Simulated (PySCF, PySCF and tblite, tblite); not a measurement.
**C5H11FGe: a path driven as ring inversion, and NMR exchange**

How fast is ring inversion in C5H11FGe (`[F][GeH]1[CH2]CCC[CH2]1`), and when do the exchanging lines merge?

Computed with tblite 0.8.0 (tight binding) and PySCF 2.14.0 (DFT, with response routines of our own); each step states its level. Atoms count from 0 throughout.

## 1. The starting structure

18 atoms, charge 0, multiplicity 1; geometry from: force field or distance geometry start.

Bonds of the start (Å): C2–C3 1.54, C2–H8 1.11, C2–H9 1.10, C3–C4 1.54, C3–H10 1.10, C3–H11 1.12, C4–C5 1.54, C4–H12 1.11, C4–H13 1.11, C5–C6 1.54, C5–H14 1.11, C5–H15 1.12, C6–H16 1.11, C6–H17 1.12, F0–Ge1 1.77, Ge1–C2 1.95, Ge1–C6 1.94, Ge1–H7 1.54.

## 2. GFN2-xTB relaxation, start minimum

The job: settings as JSON, then the geometry in Å.

```
{"job": {"xc": "GFN2-xTB", "basis": "xTB", "kind": "relax"}, "charge": 0, "multiplicity": 1}
F      3.121500     0.780200     0.694900
Ge     1.632400     0.565000    -0.238800
C      1.045900    -1.287500    -0.129700
C     -0.432800    -1.368000    -0.563800
C     -1.357100    -0.496200     0.314900
C     -1.171300     1.010700     0.039000
C      0.167700     1.546100     0.570100
H      1.832400     0.992700    -1.702200
H      1.159000    -1.651800     0.910600
H      1.659500    -1.908800    -0.799600
H     -0.536200    -1.098200    -1.628600
H     -0.760900    -2.436800    -0.454300
H     -1.206800    -0.715400     1.396200
H     -2.403900    -0.758000     0.061100
H     -1.248300     1.226000    -1.046300
H     -1.990300     1.567500     0.556500
H      0.271800     2.624000     0.331500
H      0.208600     1.414900     1.676900
```

Run with:

```console
$ OMP_NUM_THREADS=1 python ens_run.py task.json out
```

One launch serves the whole session.

What it wrote:

```text
step      E/eV     max force
  0    -626.13539    0.957
  1    -626.20507    0.570
  2    -626.24388    0.369
  3    -626.26057    0.343
  4    -626.27595    0.292
  5    -626.28768    0.299
  6    -626.30324    0.329
  7    -626.31284    0.264
  8    -626.31742    0.124
  9    -626.31930    0.099
 10    -626.32082    0.103
 11    -626.32226    0.122
 12    -626.32359    0.107
 13    -626.32485    0.104
 14    -626.32600    0.105
 15    -626.32689    0.064
 16    -626.32757    0.059
 17    -626.32824    0.071
 18    -626.32899    0.103
 19    -626.32965    0.083
 20    -626.33007    0.056
 21    -626.33038    0.065
 22    -626.33079    0.082
 23    -626.33138    0.120
 24    -626.33205    0.107
 25    -626.33255    0.045
 26    -626.33286    0.035
 27    -626.33315    0.067
 28    -626.33355    0.097
 29    -626.33400    0.088
 30    -626.33439    0.041
 31    -626.33468    0.037
 32    -626.33496    0.051
 33    -626.33523    0.058
 34    -626.33548    0.037
 35    -626.33567    0.030
 36    -626.33588    0.048
 37    -626.33618    0.075
 38    -626.33664    0.081
 39    -626.33722    0.076
 40    -626.33784    0.067
 41    -626.33852    0.076
 42    -626.33925    0.112
 43    -626.33988    0.101
 44    -626.34029    0.056
 45    -626.34053    0.038
 46    -626.34069    0.031
 47    -626.34084    0.041
 48    -626.34099    0.033
 49    -626.34109    0.027
 50    -626.34116    0.026
 51    -626.34123    0.025
 52    -626.34134    0.028
 53    -626.34148    0.034
 54    -626.34161    0.028
 55    -626.34169    0.023
 56    -626.34174    0.022
 57    -626.34178    0.020
 58    -626.34183    0.018
 59    -626.34186    0.012
 60    -626.34188    0.012
 61    -626.34189    0.011
 62    -626.34190    0.013
 63    -626.34192    0.013
 64    -626.34194    0.015
 65    -626.34196    0.012
 66    -626.34198    0.009
 67    -626.34199    0.009
 68    -626.34200    0.007
 69    -626.34201    0.005
 70    -626.34201    0.003
```

Relaxing gained 0.207 eV and moved the atoms by 0.16 Å on average (rms).

## 3. Relaxed scan, ring torsion 1 driven

The job: settings as JSON, then the geometry in Å.

```
{"job": {"xc": "GFN2-xTB", "basis": "xTB", "coordinate": [["t", [1, 2, 3, 4], 1.0]], "kind": "drive"}, "charge": 0, "multiplicity": 1}
F      3.003666     0.712433     0.840355
Ge     1.625765     0.567235    -0.267224
C      1.022576    -1.322175    -0.226590
C     -0.470118    -1.386494    -0.548788
C     -1.322095    -0.495765     0.357773
C     -1.203049     0.998187     0.049263
C      0.122907     1.604571     0.507635
H      2.262435     1.084228    -1.547449
H      1.199146    -1.704662     0.780924
H      1.583963    -1.953208    -0.915845
H     -0.634894    -1.093011    -1.588968
H     -0.807857    -2.422068    -0.445872
H     -1.045425    -0.672061     1.400291
H     -2.368559    -0.787471     0.238138
H     -1.322951     1.148060    -1.026977
H     -2.021993     1.528301     0.544621
H      0.166022     2.661091     0.242275
H      0.201700     1.539127     1.594782
```

What it wrote:

```text
point  coordinate     E/eV
  0    -41.400     -626.31237
  1    -27.800     -626.25992
  2    -14.100     -626.20497
  3     -0.100     -626.17903
  4     13.600     -626.17011
  5     27.100     -626.16319
  6     40.500     -626.14168
  7     55.000     -626.14893
```

The highest point is number 6, 3.9 kcal/mol above the first.

## 4. Relaxed scan, ring torsion 4 driven

The job: settings as JSON, then the geometry in Å.

```
{"job": {"xc": "GFN2-xTB", "basis": "xTB", "coordinate": [["t", [4, 5, 6, 1], 1.0]], "kind": "drive"}, "charge": 0, "multiplicity": 1}
F      2.821068     0.025895     1.101602
Ge     1.696540     0.502254    -0.185371
C      0.805534    -1.163230    -0.811004
C     -0.326762    -1.411576     0.184924
C     -1.477959    -0.402847     0.089328
C     -1.070450     1.062089    -0.118237
C      0.180509     1.475631     0.657204
H      2.653391     1.245240    -1.108293
H      1.494909    -2.006694    -0.810058
H      0.416939    -1.052805    -1.822128
H     -0.738666    -2.413841     0.040635
H      0.094857    -1.383105     1.194654
H     -2.063831    -0.483192     1.008234
H     -2.134378    -0.685459    -0.737639
H     -0.893543     1.238951    -1.183277
H     -1.911956     1.696664     0.172385
H      0.305376     2.556968     0.613953
H      0.095732     1.196186     1.707520
```

What it wrote:

```text
point  coordinate     E/eV
  0     55.600     -626.16729
  1     41.100     -626.15010
  2     27.500     -626.18533
  3     14.000     -626.18546
  4      0.300     -626.17755
  5    -13.800     -626.20024
  6    -27.600     -626.24889
  7    -41.200     -626.31191
  8    -54.400     -626.33504
```

The highest point is number 1, 0.4 kcal/mol above the first.

## 5. Nudged elastic band, leg 1

The job: settings as JSON, then the geometry in Å.

```
{"job": {"xc": "GFN2-xTB", "basis": "xTB", "kind": "neb"}, "charge": 0, "multiplicity": 1}
F      3.003666     0.712433     0.840355
Ge     1.625765     0.567235    -0.267224
C      1.022576    -1.322175    -0.226590
C     -0.470118    -1.386494    -0.548788
C     -1.322095    -0.495765     0.357773
C     -1.203049     0.998187     0.049263
C      0.122907     1.604571     0.507635
H      2.262435     1.084228    -1.547449
H      1.199146    -1.704662     0.780924
H      1.583963    -1.953208    -0.915845
H     -0.634894    -1.093011    -1.588968
H     -0.807857    -2.422068    -0.445872
H     -1.045425    -0.672061     1.400291
H     -2.368559    -0.787471     0.238138
H     -1.322951     1.148060    -1.026977
H     -2.021993     1.528301     0.544621
H      0.166022     2.661091     0.242275
H      0.201700     1.539127     1.594782
```

What it wrote:

```text
image   E - E0 / eV
  0       0.0000
  1       0.0524
  2       0.1379
  3       0.1717
  4       0.2103
  5       0.1930
  6       0.1365
```

The highest point is number 4, 4.8 kcal/mol above the first.

## 6. Saddle search, leg 1

The job: settings as JSON, then the geometry in Å.

```
{"job": {"xc": "GFN2-xTB", "basis": "xTB", "kind": "saddle"}, "charge": 0, "multiplicity": 1}
F      2.152207    -0.133939     1.641529
Ge     1.679161     0.473502     0.042996
C      0.848432    -1.059243    -0.896997
C     -0.361581    -1.531614    -0.087181
C     -1.286023    -0.418745     0.456580
C     -1.114741     0.969019    -0.165434
C      0.134577     1.682276     0.354414
H      3.014975     1.028074    -0.427838
H      1.541806    -1.888150    -1.030936
H      0.531553    -0.731003    -1.887544
H     -0.943841    -2.214151    -0.712632
H      0.015115    -2.105690     0.761181
H     -1.122451    -0.306955     1.530238
H     -2.321110    -0.740685     0.323220
H     -1.067797     0.888205    -1.252763
H     -1.993845     1.571147     0.080721
H      0.253537     2.639272    -0.152273
H      0.040029     1.878681     1.422719
```

What it wrote:

```text
step      E/eV     max force
  0    -626.13171   0.0670
  1    -626.13299   0.0299
  2    -626.12976   0.1028
  3    -626.13261   0.0168
  4    -626.13088   0.0310
  5    -626.12958   0.0458
  6    -626.12940   0.0193
  7    -626.12941   0.0030
lowest wavenumbers (cm-1): -104.0 78.5 152.9 205.3 255.7 288.5
```

Point group C1; 1 imaginary mode, 104i cm⁻¹, carried by C4, C3, H12, H13. Steps downhill from it reached both ends.

## 7. Nudged elastic band, leg 2

The job: settings as JSON, then the geometry in Å.

```
{"job": {"xc": "GFN2-xTB", "basis": "xTB", "kind": "neb"}, "charge": 0, "multiplicity": 1}
F      2.821068     0.025895     1.101602
Ge     1.696540     0.502254    -0.185371
C      0.805534    -1.163230    -0.811004
C     -0.326762    -1.411576     0.184924
C     -1.477959    -0.402847     0.089328
C     -1.070450     1.062089    -0.118237
C      0.180509     1.475631     0.657204
H      2.653391     1.245240    -1.108293
H      1.494909    -2.006694    -0.810058
H      0.416939    -1.052805    -1.822128
H     -0.738666    -2.413841     0.040635
H      0.094857    -1.383105     1.194654
H     -2.063831    -0.483192     1.008234
H     -2.134378    -0.685459    -0.737639
H     -0.893543     1.238951    -1.183277
H     -1.911956     1.696664     0.172385
H      0.305376     2.556968     0.613953
H      0.095732     1.196186     1.707520
```

What it wrote:

```text
image   E - E0 / eV
  0       0.0000
  1       0.0702
  2       0.0521
  3       0.0212
  4       0.0078
  5      -0.0832
  6      -0.1331
```

The highest point is number 1, 1.6 kcal/mol above the first.

## 8. Saddle search, leg 2

The job: settings as JSON, then the geometry in Å.

```
{"job": {"xc": "GFN2-xTB", "basis": "xTB", "kind": "saddle"}, "charge": 0, "multiplicity": 1}
F      2.799479     0.089427     1.054013
Ge     1.692896     0.477532    -0.279464
C      0.842346    -1.249693    -0.749901
C     -0.330079    -1.388676     0.220123
C     -1.463395    -0.404900    -0.073898
C     -1.146624     1.105567     0.044714
C      0.227318     1.490173     0.599983
H      2.673213     1.155320    -1.224018
H      1.542746    -2.075336    -0.628598
H      0.487060    -1.263194    -1.779103
H     -0.739924    -2.400582     0.156346
H      0.027682    -1.249028     1.244307
H     -2.288274    -0.645179     0.600281
H     -1.815666    -0.602065    -1.089456
H     -1.255642     1.563213    -0.940965
H     -1.902076     1.568809     0.685336
H      0.354350     2.567856     0.495825
H      0.294588     1.260757     1.664474
```

What it wrote:

```text
step      E/eV     max force
  0    -626.13527   0.0588
  1    -626.14021   0.0413
  2    -626.14309   0.0884
  3    -626.14188   0.0312
  4    -626.14383   0.0282
  5    -626.14596   0.0453
  6    -626.14761   0.0334
  7    -626.14833   0.0754
  8    -626.14829   0.0131
  9    -626.14883   0.0178
 10    -626.14889   0.0024
lowest wavenumbers (cm-1): -101.1 78.7 147.7 206.6 246.2 289.5
```

Point group C1; 1 imaginary mode, 101i cm⁻¹, carried by C4, C5, H12, H13. It was not shown to link both ends.

## 9. Saddle search, leg 2

The job: settings as JSON, then the geometry in Å.

```
{"job": {"xc": "GFN2-xTB", "basis": "xTB", "kind": "saddle"}, "charge": 0, "multiplicity": 1}
F      3.039756     0.381763     0.696832
Ge     1.631795     0.493499    -0.383745
C      0.884690    -1.337548    -0.564298
C     -0.405880    -1.376947     0.255654
C     -1.412184    -0.339911    -0.253486
C     -1.157616     1.131500     0.149571
C      0.246651     1.434823     0.671022
H      2.297848     1.136617    -1.591721
H      1.588359    -2.092067    -0.217128
H      0.652194    -1.570470    -1.602857
H     -0.862530    -2.367962     0.176993
H     -0.193187    -1.217193     1.314687
H     -2.412900    -0.621742     0.084958
H     -1.420395    -0.414108    -1.345599
H     -1.363461     1.766381    -0.716970
H     -1.867666     1.426033     0.928665
H      0.401458     2.508909     0.709950
H      0.353067     1.058424     1.687473
```

What it wrote:

```text
step      E/eV     max force
  0    -626.15010   0.1296
  1    -626.15088   0.0948
  2    -626.14764   0.1368
  3    -626.14799   0.1096
  4    -626.14867   0.0181
  5    -626.14880   0.0510
  6    -626.14889   0.0032
lowest wavenumbers (cm-1): -100.4 78.9 147.7 206.8 246.2 289.6
```

Point group C1; 1 imaginary mode, 100i cm⁻¹, carried by C4, C5, H12, H13. It was not shown to link both ends.

## 10. Shieldings, start: PBE0/pcSseg-1

The job: settings as JSON, then the geometry in Å.

```
{"job": {"kind": "nmr", "xc": "PBE0", "basis": "pcSseg-1", "pop": false}, "charge": 0, "multiplicity": 1}
F      3.003666     0.712433     0.840355
Ge     1.625765     0.567235    -0.267224
C      1.022576    -1.322175    -0.226590
C     -0.470118    -1.386494    -0.548788
C     -1.322095    -0.495765     0.357773
C     -1.203049     0.998187     0.049263
C      0.122907     1.604571     0.507635
H      2.262435     1.084228    -1.547449
H      1.199146    -1.704662     0.780924
H      1.583963    -1.953208    -0.915845
H     -0.634894    -1.093011    -1.588968
H     -0.807857    -2.422068    -0.445872
H     -1.045425    -0.672061     1.400291
H     -2.368559    -0.787471     0.238138
H     -1.322951     1.148060    -1.026977
H     -2.021993     1.528301     0.544621
H      0.166022     2.661091     0.242275
H      0.201700     1.539127     1.594782
```

What it wrote:

```text
coarse grid: 65808 points
cycle   1  E = -2373.0594065416  dE = -1.073e-01  |g| = 1.101e+00  |ddm| = 3.779e+00
cycle   2  E = -2372.9016793051  dE =  1.577e-01  |g| = 1.480e+00  |ddm| = 1.596e+00
cycle   3  E = -2373.1918419482  dE = -2.902e-01  |g| = 2.072e-01  |ddm| = 1.096e+00
cycle   4  E = -2373.1975061820  dE = -5.664e-03  |g| = 7.325e-02  |ddm| = 1.719e-01
cycle   5  E = -2373.1983297263  dE = -8.235e-04  |g| = 1.014e-02  |ddm| = 5.860e-02
cycle   6  E = -2373.1983542792  dE = -2.455e-05  |g| = 3.310e-03  |ddm| = 1.199e-02
cycle   7  E = -2373.1983563582  dE = -2.079e-06  |g| = 5.491e-04  |ddm| = 2.923e-03
final grid: 139776 points
cycle   8  E = -2373.1983309514  dE = -1.035e-07  |g| = 5.312e-04  |ddm| = 2.021e-03
cycle   9  E = -2373.1983309366  dE =  1.471e-08  |g| = 6.216e-04  |ddm| = 8.870e-04
cycle  10  E = -2373.1983309986  dE = -6.195e-08  |g| = 6.683e-05  |ddm| = 4.548e-04
cycle  11  E = -2373.1983309993  dE = -6.862e-10  |g| = 1.719e-05  |ddm| = 5.681e-05
converged SCF energy = -2373.1983309993

GIAO shielding tensors (ppm)
atom      isotropic    diamagn.    paramagn.     s11        s22        s33       span
  0 F      399.985     474.372     -74.387    388.105    404.372    407.478     19.373
  1 Ge    1259.950    2753.219   -1493.269   1120.227   1243.755   1415.867    295.640
  2 C      163.512     251.197     -87.686    151.242    160.133    179.159     27.916
  3 C      157.019     247.244     -90.225    146.743    152.393    171.920     25.177
  4 C      153.715     247.799     -94.084    147.200    155.004    158.940     11.739
  5 C      157.031     247.246     -90.215    146.739    152.392    171.962     25.223
  6 C      163.504     251.205     -87.700    151.230    160.132    179.151     27.922
  7 H       25.857      27.651      -1.794     19.102     21.394     37.076     17.974
  8 H       30.330      30.667      -0.336     26.389     28.595     36.006      9.617
  9 H       29.983      29.437       0.546     24.879     27.867     37.203     12.324
 10 H       30.428      31.138      -0.710     27.029     28.621     35.634      8.604
 11 H       29.495      29.654      -0.158     23.529     27.961     36.996     13.467
 12 H       30.528      31.609      -1.081     27.839     28.659     35.088      7.249
 13 H       29.866      30.266      -0.400     24.402     28.235     36.961     12.559
 14 H       30.429      31.139      -0.710     27.031     28.623     35.634      8.603
 15 H       29.495      29.652      -0.157     23.528     27.961     36.998     13.470
 16 H       29.983      29.437       0.546     24.879     27.865     37.204     12.326
 17 H       30.332      30.671      -0.338     26.394     28.599     36.004      9.610
```

It took 32 s on 1 thread of Intel Xeon Platinum 8488C, shared host; peak memory 0.83 GiB.

In short: HOMO -7.78 eV, LUMO 0.43 eV; dipole 3.01 D.

## 11. Shieldings, saddle of leg 1: PBE0/pcSseg-1

The job: settings as JSON, then the geometry in Å.

```
{"job": {"kind": "nmr", "xc": "PBE0", "basis": "pcSseg-1", "pop": false}, "charge": 0, "multiplicity": 1}
F      2.358866    -0.081776     1.544007
Ge     1.695494     0.485818     0.000734
C      0.843885    -1.077984    -0.870642
C     -0.359038    -1.523765    -0.035497
C     -1.347570    -0.412424     0.392068
C     -1.098772     0.987870    -0.172028
C      0.142285     1.649508     0.427493
H      2.955994     1.077779    -0.612213
H      1.531644    -1.915727    -0.982473
H      0.528740    -0.783941    -1.872015
H     -0.900309    -2.287989    -0.599471
H      0.025120    -2.006769     0.865092
H     -1.335777    -0.331702     1.481208
H     -2.356528    -0.716282     0.104618
H     -1.008452     0.941496    -1.259531
H     -1.973631     1.604810     0.052899
H      0.263121     2.655624     0.026860
H      0.034929     1.735455     1.508890
```

What it wrote:

```text
coarse grid: 65808 points
cycle   1  E = -2373.0515882381  dE = -1.114e-01  |g| = 1.104e+00  |ddm| = 3.803e+00
cycle   2  E = -2372.8827507663  dE =  1.688e-01  |g| = 1.498e+00  |ddm| = 1.620e+00
cycle   3  E = -2373.1852682175  dE = -3.025e-01  |g| = 2.105e-01  |ddm| = 1.116e+00
cycle   4  E = -2373.1911191168  dE = -5.851e-03  |g| = 7.362e-02  |ddm| = 1.716e-01
cycle   5  E = -2373.1919170297  dE = -7.979e-04  |g| = 1.071e-02  |ddm| = 5.776e-02
cycle   6  E = -2373.1919442223  dE = -2.719e-05  |g| = 3.609e-03  |ddm| = 1.246e-02
cycle   7  E = -2373.1919467259  dE = -2.504e-06  |g| = 5.140e-04  |ddm| = 3.112e-03
final grid: 139776 points
cycle   8  E = -2373.1919281965  dE = -1.746e-07  |g| = 5.228e-04  |ddm| = 2.999e-03
cycle   9  E = -2373.1919281759  dE =  2.062e-08  |g| = 6.497e-04  |ddm| = 8.740e-04
cycle  10  E = -2373.1919282431  dE = -6.726e-08  |g| = 7.424e-05  |ddm| = 4.780e-04
cycle  11  E = -2373.1919282439  dE = -8.067e-10  |g| = 2.248e-05  |ddm| = 6.199e-05
converged SCF energy = -2373.1919282439

GIAO shielding tensors (ppm)
atom      isotropic    diamagn.    paramagn.     s11        s22        s33       span
  0 F      410.951     476.371     -65.420    388.771    394.562    449.522     60.751
  1 Ge    1232.819    2753.362   -1520.542   1080.941   1230.775   1386.741    305.800
  2 C      174.053     251.865     -77.812    165.350    175.642    181.168     15.818
  3 C      168.340     245.338     -76.998    153.410    172.299    179.310     25.900
  4 C      161.587     246.746     -85.159    154.856    160.406    169.498     14.642
  5 C      164.234     247.527     -83.293    158.859    165.775    168.068      9.210
  6 C      163.696     251.690     -87.994    157.180    161.067    172.840     15.660
  7 H       25.727      27.339      -1.612     18.718     21.055     37.407     18.689
  8 H       30.404      29.388       1.015     25.399     27.902     37.910     12.512
  9 H       30.813      31.156      -0.343     26.702     28.065     37.670     10.968
 10 H       29.573      29.570       0.003     23.006     28.393     37.320     14.315
 11 H       29.563      30.404      -0.840     25.293     27.722     35.676     10.383
 12 H       30.175      31.179      -1.003     26.095     28.555     35.876      9.781
 13 H       29.808      30.208      -0.400     23.742     28.460     37.221     13.479
 14 H       30.292      31.665      -1.373     27.338     28.021     35.516      8.178
 15 H       29.856      29.805       0.051     23.734     28.053     37.782     14.048
 16 H       30.203      29.634       0.569     24.905     27.939     37.766     12.862
 17 H       30.633      30.519       0.114     26.464     28.448     36.988     10.525
```

It took 31 s on 1 thread of Intel Xeon Platinum 8488C, shared host; peak memory 0.85 GiB.

This run: HOMO -7.81 eV, LUMO 0.64 eV; dipole 2.80 D.

(Continued in part 2 of 2.)
